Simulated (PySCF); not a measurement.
# C3H5Br: NMR shieldings, spin-spin couplings, relativistic core levels, part 2 of 2

PySCF 2.14.0. Atoms count from 0.

## Step 7: Spin-spin couplings: PBE/pcJ-1 Br:dyall-v2z, non-relativistic

Job settings and geometry (Å):

```
{"job": {"kind": "hj", "xc": "PBE", "basis": {"default": "pcJ-1", "Br": "dyall-v2z"}, "rel": "nr", "atoms": [3]}, "charge": 0, "multiplicity": 1}
C     -1.268694    -0.321088     0.583355
C     -0.236813     0.451064     0.238837
C      0.856587     0.010809    -0.662448
Br     2.580583    -0.013899     0.271758
H     -2.064525     0.045893     1.236099
H     -1.355912    -1.351101     0.222438
H     -0.164760     1.475152     0.622540
H      1.007170     0.700556    -1.503387
H      0.698791    -1.005544    -1.045176
```

Level: PBE/pcJ-1 Br:dyall-v2z indirect spin-spin coupling, non-relativistic, Gaussian nuclei, gas phase.

Output:

```text
non-relativistic SCF
coarse grid: 35232 points
cycle   1  E = -2690.8585231661  dE = -2.120e+01  |g| = 2.619e+00  |ddm| = 2.509e+00
cycle   2  E = -2690.7998154682  dE =  5.871e-02  |g| = 1.287e+00  |ddm| = 8.649e-01
cycle   3  E = -2690.8147216821  dE = -1.491e-02  |g| = 8.551e-01  |ddm| = 1.160e+00
cycle   4  E = -2690.9138961948  dE = -9.917e-02  |g| = 2.497e-01  |ddm| = 8.655e-01
cycle   5  E = -2690.9310584907  dE = -1.716e-02  |g| = 7.932e-02  |ddm| = 2.847e-01
cycle   6  E = -2690.9323306567  dE = -1.272e-03  |g| = 3.622e-02  |ddm| = 8.240e-02
cycle   7  E = -2690.9326503176  dE = -3.197e-04  |g| = 1.295e-02  |ddm| = 3.774e-02
cycle   8  E = -2690.9326935883  dE = -4.327e-05  |g| = 9.391e-04  |ddm| = 1.131e-02
cycle   9  E = -2690.9326937180  dE = -1.297e-07  |g| = 3.576e-04  |ddm| = 9.737e-04
final grid: 73560 points
cycle  10  E = -2690.9327082654  dE = -3.112e-08  |g| = 4.685e-04  |ddm| = 1.361e-03
cycle  11  E = -2690.9327082480  dE =  1.747e-08  |g| = 6.568e-04  |ddm| = 7.920e-04
cycle  12  E = -2690.9327082942  dE = -4.618e-08  |g| = 5.730e-05  |ddm| = 4.074e-04
cycle  13  E = -2690.9327082947  dE = -5.884e-10  |g| = 2.873e-05  |ddm| = 6.143e-05
converged SCF energy = -2690.9327082947
two-component SCF
cycle   1  E = -2690.9327082947  dE = -2.691e+03  |FDS-SDF| = 2.873e-05
cycle   2  E = -2690.9327082935  dE =  1.257e-09  |FDS-SDF| = 7.392e-05
converged, E = -2690.9327082935

Indirect spin-spin couplings
  i        j     bonds      J/Hz   K/1e19 T2/J   anisotropy/Hz
  3  79Br   0  13C    3        2.92        3.84        17.5
  3  79Br   1  13C    2       -0.21       -0.28        33.2
  3  79Br   2  13C    1      -65.55      -86.31        67.9
  3  79Br   4   1H    4       -1.51       -0.50         4.6
  3  79Br   5   1H    4       -3.94       -1.31        -8.3
  3  79Br   6   1H    3        4.34        1.44         7.9
  3  79Br   7   1H    2       23.05        7.63       -33.1
  3  79Br   8   1H    2       22.31        7.39       -29.5
```

Run time: 9.3 s. Hardware: 1 thread of Arm Neoverse V2, shared host; peak memory 0.67 GiB.

## Step 8: NMR shieldings: PBE/pcJ-1 Br:dyall-v2z, spin-free

Settings changed since step 7:

```diff
@@ -1,2 +1,2 @@
-{"job": {"kind": "hj", "xc": "PBE", "basis": {"default": "pcJ-1", "Br": "dyall-v2z"}, "rel": "nr", "atoms": [3]}, "charge": 0, "multiplicity": 1}
+{"job": {"kind": "hnmr", "xc": "PBE", "basis": {"default": "pcJ-1", "Br": "dyall-v2z"}, "rel": "sf"}, "charge": 0, "multiplicity": 1}
 C     -1.268694    -0.321088     0.583355
```

Level: PBE/pcJ-1 Br:dyall-v2z GIAO NMR shielding, spin-free X2C, Gaussian nuclei, gas phase.

Output:

```text
spin-free SCF
coarse grid: 35232 points
cycle   1  E = -2723.1173583941  dE =  6.784e-02  |g| = 4.504e-01  |ddm| = 2.435e+00
cycle   2  E = -2723.0824833444  dE =  3.488e-02  |g| = 5.177e-01  |ddm| = 7.677e-01
cycle   3  E = -2723.1506612799  dE = -6.818e-02  |g| = 1.315e-01  |ddm| = 5.604e-01
cycle   4  E = -2723.1534822356  dE = -2.821e-03  |g| = 9.623e-02  |ddm| = 2.249e-01
cycle   5  E = -2723.1557767501  dE = -2.295e-03  |g| = 2.416e-02  |ddm| = 8.507e-02
cycle   6  E = -2723.1559005830  dE = -1.238e-04  |g| = 1.338e-02  |ddm| = 3.374e-02
cycle   7  E = -2723.1559356069  dE = -3.502e-05  |g| = 1.655e-03  |ddm| = 9.928e-03
cycle   8  E = -2723.1559361438  dE = -5.369e-07  |g| = 8.104e-04  |ddm| = 1.830e-03
final grid: 73560 points
cycle   9  E = -2723.1561523513  dE =  1.579e-07  |g| = 1.673e-03  |ddm| = 1.825e-03
cycle  10  E = -2723.1561511594  dE =  1.192e-06  |g| = 2.534e-03  |ddm| = 3.072e-03
cycle  11  E = -2723.1561527374  dE = -1.578e-06  |g| = 4.952e-04  |ddm| = 2.436e-03
cycle  12  E = -2723.1561527755  dE = -3.810e-08  |g| = 3.040e-04  |ddm| = 5.891e-04
cycle  13  E = -2723.1561527867  dE = -1.113e-08  |g| = 1.032e-04  |ddm| = 2.353e-04
cycle  14  E = -2723.1561527894  dE = -2.756e-09  |g| = 6.699e-06  |ddm| = 7.810e-05
converged SCF energy = -2723.1561527894
check of the scalar solution
cycle   1  E = -2723.1561527894  dE = -2.723e+03  |FDS-SDF| = 6.699e-06
cycle   2  E = -2723.1561527894  dE =  1.000e-11  |FDS-SDF| = 9.993e-06
converged, E = -2723.1561527894

Field gradients (au) and densities at the nuclei (bohr^-3)
atom        Vxx        Vyy        Vzz        centre      nuclear mean
  0 C     -0.0753    -0.1891     0.2644        126.204        126.202
  1 C     -0.0354    -0.2235     0.2588        126.198        126.196
  2 C     -0.1657    -0.2323     0.3979        126.120        126.118
  3 Br    -3.9497    -4.3011     8.2508      40848.744      40788.810
  4 H     -0.1409    -0.1577     0.2986          0.478          0.478
  5 H     -0.1375    -0.1571     0.2946          0.477          0.477
  6 H     -0.1339    -0.1548     0.2887          0.479          0.479
  7 H     -0.1365    -0.1438     0.2802          0.480          0.480
  8 H     -0.1349    -0.1457     0.2806          0.481          0.481
without picture change
  3 Br                           8.5316                     66307.614

Core orbital energies (eV)
atom   shell        mean    spread
  3 Br 1s       -13300.656   0.000
  3 Br 2s        -1729.754   0.000
  3 Br 3s         -236.396   0.000
  3 Br 4s          -19.672   0.000
  3 Br 2p        -1525.573   0.130
  3 Br 3p         -171.912   0.409
  3 Br 3d          -65.246   0.407

Shielding tensors (ppm)
atom      isotropic    diamagn.    paramagn.     s11        s22        s33       span
  0 C        55.07      254.22     -199.15     -51.25      67.41     149.05     200.30
  1 C        33.59      253.36     -219.77     -85.75      41.10     145.42     231.17
  2 C       132.08      245.77     -113.68     103.33     141.14     151.79      48.47
  3 Br     2122.68     3136.12    -1013.43    1531.83    1787.56    3048.66    1516.82
  4 H        25.94       29.21       -3.27      23.25      25.04      29.54       6.30
  5 H        25.79       30.15       -4.36      22.27      25.39      29.71       7.44
  6 H        25.12       29.72       -4.60      22.44      24.42      28.48       6.04
  7 H        27.29       28.56       -1.28      21.13      26.37      34.37      13.24
  8 H        27.70       29.19       -1.50      21.90      26.48      34.71      12.81
```

Run time: 12 s. Hardware: 1 thread of Arm Neoverse V2, shared host; peak memory 0.82 GiB.

## Step 9: Spin-spin couplings: PBE/pcJ-1 Br:dyall-v2z, spin-free

Settings changed since step 8:

```diff
@@ -1,2 +1,2 @@
-{"job": {"kind": "hnmr", "xc": "PBE", "basis": {"default": "pcJ-1", "Br": "dyall-v2z"}, "rel": "sf"}, "charge": 0, "multiplicity": 1}
+{"job": {"kind": "hj", "xc": "PBE", "basis": {"default": "pcJ-1", "Br": "dyall-v2z"}, "rel": "sf", "atoms": [3]}, "charge": 0, "multiplicity": 1}
 C     -1.268694    -0.321088     0.583355
```

With the program's defaults for keys left out, this is: PBE/pcJ-1 Br:dyall-v2z indirect spin-spin coupling, X2C without spin-orbit coupling, Gaussian nuclei, gas phase.

Output:

```text
spin-free SCF
coarse grid: 35232 points
cycle   1  E = -2723.1173583941  dE =  6.784e-02  |g| = 4.504e-01  |ddm| = 2.435e+00
cycle   2  E = -2723.0824833444  dE =  3.488e-02  |g| = 5.177e-01  |ddm| = 7.677e-01
cycle   3  E = -2723.1506612799  dE = -6.818e-02  |g| = 1.315e-01  |ddm| = 5.604e-01
cycle   4  E = -2723.1534822356  dE = -2.821e-03  |g| = 9.623e-02  |ddm| = 2.249e-01
cycle   5  E = -2723.1557767501  dE = -2.295e-03  |g| = 2.416e-02  |ddm| = 8.507e-02
cycle   6  E = -2723.1559005830  dE = -1.238e-04  |g| = 1.338e-02  |ddm| = 3.374e-02
cycle   7  E = -2723.1559356069  dE = -3.502e-05  |g| = 1.655e-03  |ddm| = 9.928e-03
cycle   8  E = -2723.1559361438  dE = -5.369e-07  |g| = 8.104e-04  |ddm| = 1.830e-03
final grid: 73560 points
cycle   9  E = -2723.1561523513  dE =  1.579e-07  |g| = 1.673e-03  |ddm| = 1.825e-03
cycle  10  E = -2723.1561511594  dE =  1.192e-06  |g| = 2.534e-03  |ddm| = 3.072e-03
cycle  11  E = -2723.1561527374  dE = -1.578e-06  |g| = 4.952e-04  |ddm| = 2.436e-03
cycle  12  E = -2723.1561527755  dE = -3.810e-08  |g| = 3.040e-04  |ddm| = 5.891e-04
cycle  13  E = -2723.1561527867  dE = -1.113e-08  |g| = 1.032e-04  |ddm| = 2.353e-04
cycle  14  E = -2723.1561527894  dE = -2.756e-09  |g| = 6.699e-06  |ddm| = 7.810e-05
converged SCF energy = -2723.1561527894
two-component SCF
cycle   1  E = -2723.1561527897  dE = -2.723e+03  |FDS-SDF| = 6.699e-06
cycle   2  E = -2723.1561527897  dE = -1.637e-11  |FDS-SDF| = 9.993e-06
converged, E = -2723.1561527897

Indirect spin-spin couplings
  i        j     bonds      J/Hz   K/1e19 T2/J   anisotropy/Hz
  3  79Br   0  13C    3        2.47        3.26        18.5
  3  79Br   1  13C    2       -0.32       -0.41        34.6
  3  79Br   2  13C    1      -76.42     -100.62        66.5
  3  79Br   4   1H    4       -1.44       -0.47         4.8
  3  79Br   5   1H    4       -3.97       -1.31        -8.7
  3  79Br   6   1H    3        4.25        1.41         8.9
  3  79Br   7   1H    2       26.42        8.75       -34.3
  3  79Br   8   1H    2       24.94        8.26       -30.7
```

Run time: 19 s. Hardware: 1 thread of Arm Neoverse V2, shared host; peak memory 0.68 GiB.

## Step 10: NMR shieldings: PBE/pcJ-1 Br:dyall-v2z (no two-electron spin-orbit screening), spin–orbit

Settings changed since step 9:

```diff
@@ -1,2 +1,2 @@
-{"job": {"kind": "hj", "xc": "PBE", "basis": {"default": "pcJ-1", "Br": "dyall-v2z"}, "rel": "sf", "atoms": [3]}, "charge": 0, "multiplicity": 1}
+{"job": {"kind": "hnmr", "xc": "PBE", "basis": {"default": "pcJ-1", "Br": "dyall-v2z"}, "rel": "so", "snso": false}, "charge": 0, "multiplicity": 1}
 C     -1.268694    -0.321088     0.583355
```

Level: PBE/pcJ-1 Br:dyall-v2z GIAO NMR shielding, X2C with spin-orbit coupling, one-electron part alone, Gaussian nuclei, gas phase.

Output:

```text
spin-free SCF
coarse grid: 35232 points
cycle   1  E = -2723.1173583941  dE =  6.784e-02  |g| = 4.504e-01  |ddm| = 2.435e+00
cycle   2  E = -2723.0824833444  dE =  3.488e-02  |g| = 5.177e-01  |ddm| = 7.677e-01
cycle   3  E = -2723.1506612799  dE = -6.818e-02  |g| = 1.315e-01  |ddm| = 5.604e-01
cycle   4  E = -2723.1534822356  dE = -2.821e-03  |g| = 9.623e-02  |ddm| = 2.249e-01
cycle   5  E = -2723.1557767501  dE = -2.295e-03  |g| = 2.416e-02  |ddm| = 8.507e-02
cycle   6  E = -2723.1559005830  dE = -1.238e-04  |g| = 1.338e-02  |ddm| = 3.374e-02
cycle   7  E = -2723.1559356069  dE = -3.502e-05  |g| = 1.655e-03  |ddm| = 9.928e-03
cycle   8  E = -2723.1559361438  dE = -5.369e-07  |g| = 8.104e-04  |ddm| = 1.830e-03
final grid: 73560 points
cycle   9  E = -2723.1561523513  dE =  1.579e-07  |g| = 1.673e-03  |ddm| = 1.825e-03
cycle  10  E = -2723.1561511594  dE =  1.192e-06  |g| = 2.534e-03  |ddm| = 3.072e-03
cycle  11  E = -2723.1561527374  dE = -1.578e-06  |g| = 4.952e-04  |ddm| = 2.436e-03
cycle  12  E = -2723.1561527755  dE = -3.810e-08  |g| = 3.040e-04  |ddm| = 5.891e-04
cycle  13  E = -2723.1561527867  dE = -1.113e-08  |g| = 1.032e-04  |ddm| = 2.353e-04
cycle  14  E = -2723.1561527894  dE = -2.756e-09  |g| = 6.699e-06  |ddm| = 7.810e-05
converged SCF energy = -2723.1561527894
two-component SCF
cycle   1  E = -2723.0807366995  dE = -2.723e+03  |FDS-SDF| = 2.327e+01
cycle   2  E = -2723.2448337859  dE = -1.641e-01  |FDS-SDF| = 9.026e-03
cycle   3  E = -2723.2448334800  dE =  3.059e-07  |FDS-SDF| = 3.216e-03
cycle   4  E = -2723.2448331557  dE =  3.243e-07  |FDS-SDF| = 2.401e-03
cycle   5  E = -2723.2448341302  dE = -9.745e-07  |FDS-SDF| = 9.307e-04
cycle   6  E = -2723.2448343056  dE = -1.754e-07  |FDS-SDF| = 1.466e-04
cycle   7  E = -2723.2448343101  dE = -4.476e-09  |FDS-SDF| = 6.604e-05
converged, E = -2723.2448343101

Field gradients (au) and densities at the nuclei (bohr^-3)
atom        Vxx        Vyy        Vzz        centre      nuclear mean
  0 C     -0.0750    -0.1890     0.2640        126.204        126.202
  1 C     -0.0355    -0.2235     0.2589        126.198        126.196
  2 C     -0.1649    -0.2315     0.3964        126.121        126.118
  3 Br    -3.9418    -4.2923     8.2341      40852.492      40792.559
  4 H     -0.1409    -0.1577     0.2986          0.478          0.478
  5 H     -0.1375    -0.1571     0.2946          0.477          0.477
  6 H     -0.1339    -0.1548     0.2887          0.480          0.480
  7 H     -0.1365    -0.1438     0.2803          0.480          0.480
  8 H     -0.1350    -0.1457     0.2807          0.481          0.481
without picture change
  3 Br                           8.5098                     66306.996

Core orbital energies (eV)
atom   shell        mean    spread
  3 Br 1s       -13300.455   0.000
  3 Br 2s        -1729.717   0.000
  3 Br 3s         -236.389   0.000
  3 Br 4s          -19.672   0.000
  3 Br 2p1/2     -1559.128   0.000
  3 Br 2p3/2     -1509.234   0.086
  3 Br 3p1/2      -176.774   0.000
  3 Br 3p3/2      -169.549   0.265
  3 Br 3d3/2       -66.131   0.272
  3 Br 3d5/2       -64.656   0.363

Shielding tensors (ppm)
atom      isotropic    diamagn.    paramagn.     s11        s22        s33       span
  0 C        56.31      253.31     -197.00     -49.38      68.68     149.64     199.03
  1 C        35.61      252.46     -216.85     -83.84      43.36     147.32     231.16
  2 C       146.98      245.04      -98.06     124.11     151.52     165.29      41.18
  3 Br     2450.64     2986.45     -535.81    1934.76    2179.63    3237.54    1302.78
  4 H        25.99       29.20       -3.22      23.28      25.08      29.60       6.33
  5 H        25.80       30.15       -4.36      22.25      25.42      29.72       7.47
  6 H        25.01       29.72       -4.71      22.49      24.15      28.39       5.90
  7 H        27.27       28.60       -1.33      20.99      26.36      34.46      13.47
  8 H        27.69       29.23       -1.53      21.73      26.54      34.81      13.09
```

It took 29 s on 1 thread of Arm Neoverse V2, shared host; peak memory 0.95 GiB.

From this job:

```
                       quantity       value
energy from spin-orbit coupling  -0.0887 Eh
```

## Step 11: Shieldings side by side

```
                                                                                                         run     Br3     C2    C1    C0    H6    H4    H7   time
                                                                  step 3, PBE/pcJ-1 Br:dyall-v2z, spin–orbit  2447.2  146.3  35.6  56.3  25.0  26.0  27.3   32 s
                                                            step 6, PBE/pcJ-1 Br:dyall-v2z, non-relativistic  2136.4  133.5  33.8  55.1  25.1  25.9  27.3  8.9 s
                                                                   step 8, PBE/pcJ-1 Br:dyall-v2z, spin-free  2122.7  132.1  33.6  55.1  25.1  25.9  27.3   12 s
step 10, PBE/pcJ-1 Br:dyall-v2z (no two-electron spin-orbit screening), spin–orbit (one-electron part alone)  2450.6  147.0  35.6  56.3  25.0  26.0  27.3   29 s
```

## Step 12: Summary of results

This closing draws on all 2 parts.

| quantity | value |
| --- | --- |
| point group | C1 |
| rotational constants (main isotopes) | 19.41, 1.96, 1.90 GHz |
| energy from spin-orbit coupling (step 3, PBE/pcJ-1 Br:dyall-v2z, spin–orbit) | -0.0783 Eh |
| shieldings (step 3, PBE/pcJ-1 Br:dyall-v2z, spin–orbit) | C0 56.3, C1 35.6, C2 146.3, Br3 2447.2 ppm |
| surface potential, least and greatest | -0.73 V and 1.03 V |
| energy from spin-orbit coupling (step 4, PBE/pcJ-1 Br:dyall-v2z, spin–orbit) | -0.0783 Eh |
| largest reduced coupling (step 4, PBE/pcJ-1 Br:dyall-v2z, spin–orbit) | Br3–C2: J = -64.3 Hz, K = -85·10¹⁹ T²/J |
| Br3 3d5/2 binding energy (step 5, PBE/pcJ-1 Br:dyall-v2z, spin–orbit) | 75.5 eV, 3d3/2 76.5 eV |
| energy from spin-orbit coupling (step 5, PBE/pcJ-1 Br:dyall-v2z, spin–orbit) | -0.0783 Eh |
| shieldings (step 6, PBE/pcJ-1 Br:dyall-v2z, non-relativistic) | C0 55.1, C1 33.8, C2 133.5, Br3 2136.4 ppm |
| largest reduced coupling (step 7, PBE/pcJ-1 Br:dyall-v2z, non-relativistic) | Br3–C2: J = -65.6 Hz, K = -86·10¹⁹ T²/J |
| shieldings (step 8, PBE/pcJ-1 Br:dyall-v2z, spin-free) | C0 55.1, C1 33.6, C2 132.1, Br3 2122.7 ppm |
| largest reduced coupling (step 9, PBE/pcJ-1 Br:dyall-v2z, spin-free) | Br3–C2: J = -76.4 Hz, K = -101·10¹⁹ T²/J |
| energy from spin-orbit coupling (step 10, PBE/pcJ-1 Br:dyall-v2z (no two-electron spin-orbit screening), spin–orbit (one-electron part alone)) | -0.0887 Eh |
| shieldings (step 10, PBE/pcJ-1 Br:dyall-v2z (no two-electron spin-orbit screening), spin–orbit (one-electron part alone)) | C0 56.3, C1 35.6, C2 147.0, Br3 2450.6 ppm |

What this shows: Relaxing lowered the energy by 0.102 eV in 7 steps; the close pair that moved most is C2–Br3, from 2.020 to 1.961 Å. In step 3, Br3 has the widest tensor, 1314 ppm. At PBE/dyall-v2z+pcJ-1, counted by nearest atom on the grid, the HOMO lies on Br3 80 %; C0, C1 about 7 % each, the LUMO on Br3 26 %; C0 23 %. Br3 moves most between the runs, by 328 ppm; the labels say what changes from run to run.
